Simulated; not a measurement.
# SiS2: the cost of one run

Method: DFT PBE, scalar-relativistic, plane waves, PAW.

### 1 The starting structure

Symmetry: I4_1md, No. 109, tetragonal system. The conventional cell has a = 6.120 Å, b = 6.120 Å, c = 8.654 Å, α = 90.00°, β = 90.00°, γ = 90.00°. Around Si (site symmetry 2mm) lie 4 S at 1.84 to 1.97 Å. S (site symmetry m) has 2 Si at 1.84 to 1.97 Å as nearest neighbours.

Coordinates:

```xyz
6
Lattice="-3.0598 3.0598 4.3272 3.0598 -3.0598 4.3272 3.0598 3.0598 -4.3272" Properties=species:S:1:pos:R:3 pbc="T T T"
Si    0.0000    0.0000    2.1636
Si    3.0598    0.0000    0.0000
S     1.2788    0.0000    0.8380
S     3.0598    1.2788   -1.3256
S     4.8408    0.0000    0.8380
S     0.0000    1.7810    3.0016
```

Recipe of the guess: 4-connected net, bridging atoms on its edges, bridges bent (I4_1md, No. 109). The dimensions are guesses.

### 2 Probe: one point on a coarse mesh

The input, input.yaml:

```yaml
crystal:
  lattice:
    - [-3.0597747, 3.0597747, 4.32717487]
    - [3.0597747, -3.0597747, 4.32717487]
    - [3.0597747, 3.0597747, -4.32717487]
  atoms:
    - { symbol: Si, position: [0.25, 0.25, 0.0] }
    - { symbol: Si, position: [0.0, 0.5, 0.5] }
    - { symbol: S, position: [0.09682599, 0.30579459, 0.2089686] }
    - { symbol: S, position: [0.05579459, 0.34682599, 0.7089686] }
    - { symbol: S, position: [0.09682599, 0.8878574, 0.7910314] }
    - { symbol: S, position: [0.6378574, 0.34682599, 0.2910314] }
basis:
  ecutwfc: 420
kpoints:
  mp_grid: { grid: [4, 4, 4] }
hamiltonian:
  xc: pbe
scf:
  occupations: { method: gaussian, width: 0.1 }
  lower_state_search: "off"
output:
  forces: true
  stress: true
  eigenvalues: true
```

The run is started by

```bash
> dft run input.yaml --threads 1 --pin off --max-ram 2560MiB --backend cpu --events-out ev --progress --plain --runs-dir out
```

**Question.** How long does this run take on 1 thread of Arm Neoverse V1, shared host, and how much memory does it need?

About 4.1 s, with a peak of 0.34 GiB.
